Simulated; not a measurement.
# GdCo2Ge2: the cost of one run

Computed with an electronic-structure code (DFT PBE+U (U_eff = 6 eV on Gd 4f), scalar-relativistic, plane waves, PAW, unless a step's input says otherwise).

These runs use a low cutoff (300 eV) and a coarse mesh on purpose, to show what cheap settings give: their numbers aren't properties of the material.

## Step 1: The starting structure

It takes space group I4/mmm (No. 139, tetragonal). The conventional cell has a = 3.971 Å, b = 3.971 Å, c = 10.209 Å, α = 90.00°, β = 90.00°, γ = 90.00°. Around Gd (site symmetry 4/mmm) lie 8 Ge at 3.10 Å and 8 Co at 3.23 Å. Co (site symmetry -4m2) is surrounded by 4 Ge at 2.34 Å. Around Ge (site symmetry 4mm) lie 4 Co at 2.34 Å and 1 Ge at 2.64 Å.

As a file:

```cif
data_structure
_symmetry_space_group_name_H-M 'P 1'
_symmetry_Int_Tables_number 1
_cell_length_a 5.8261
_cell_length_b 5.8261
_cell_length_c 5.8261
_cell_angle_alpha 140.147
_cell_angle_beta 140.147
_cell_angle_gamma 57.630
_cell_volume 80.50
loop_
_atom_site_label
_atom_site_type_symbol
_atom_site_fract_x
_atom_site_fract_y
_atom_site_fract_z
_atom_site_occupancy
Gd1 Gd 0.00000 0.00000 0.00000 1
Co1 Co 0.25000 0.75000 0.50000 1
Co2 Co 0.75000 0.25000 0.50000 1
Ge1 Ge 0.37073 0.37073 0.00000 1
Ge2 Ge 0.62927 0.62927 0.00000 1
```

An earlier run at PBE+U (U_eff = 6 eV on Gd 4f) left this cell at 16.100 Å³/atom and 0.00 GPa (6×6×6 mesh).

Volume factors to run: 0.980, 1.020, 0.960, 1.040.

## Step 2: Volume × 0.980

Input file input.yaml:

```yaml
crystal:
  lattice:
    - [-1.9722632148, 1.9722632148, 5.0704308097]
    - [1.9722632148, -1.9722632148, 5.0704308097]
    - [1.9722632148, 1.9722632148, -5.0704308097]
  atoms:
    - { symbol: Gd, position: [0.0, 0.0, 0.0], spin: 7.79 }
    - { symbol: Co, position: [0.25, 0.75, 0.5], spin: 0.05 }
    - { symbol: Co, position: [0.75, 0.25, 0.5], spin: 0.05 }
    - { symbol: Ge, position: [0.3707276739, 0.3707276739, 0.0] }
    - { symbol: Ge, position: [0.6292723261, 0.6292723261, 0.0] }
basis:
  ecutwfc: 300
  ecutrho_ratio: 4
kpoints:
  mp_grid: { grid: [6, 6, 6] }
hamiltonian:
  xc: pbe
  hubbard:
    sites:
      - { species: Gd, l: f, u_eff: 6.0, starting_ns: start.occupation_matrices }
    ns_hold: { iters: 6 }
scf:
  occupations: { method: gaussian, width: 0.05 }
  lower_state_search: "off"
output:
  forces: true
  stress: true
  eigenvalues: true
  populations: true
magnetization:
  spin_polarized: true
relax:
  f_tol: 0.01
  max_steps: 40
  cell: { stress_tol: 0.1, fix: [volume] }
```

start.occupation_matrices holds the open shells' occupation matrices from the neighbouring geometry.

Started as:

```
$ dft run input.yaml --threads 2 --pin off --max-ram 5120MiB --backend cpu --events-out ev --progress --plain --runs-dir out
```

What time and memory should one allow on 2 threads of Intel Xeon at 2.70GHz, shared host?

About 87 s, with a peak of 0.59 GiB.
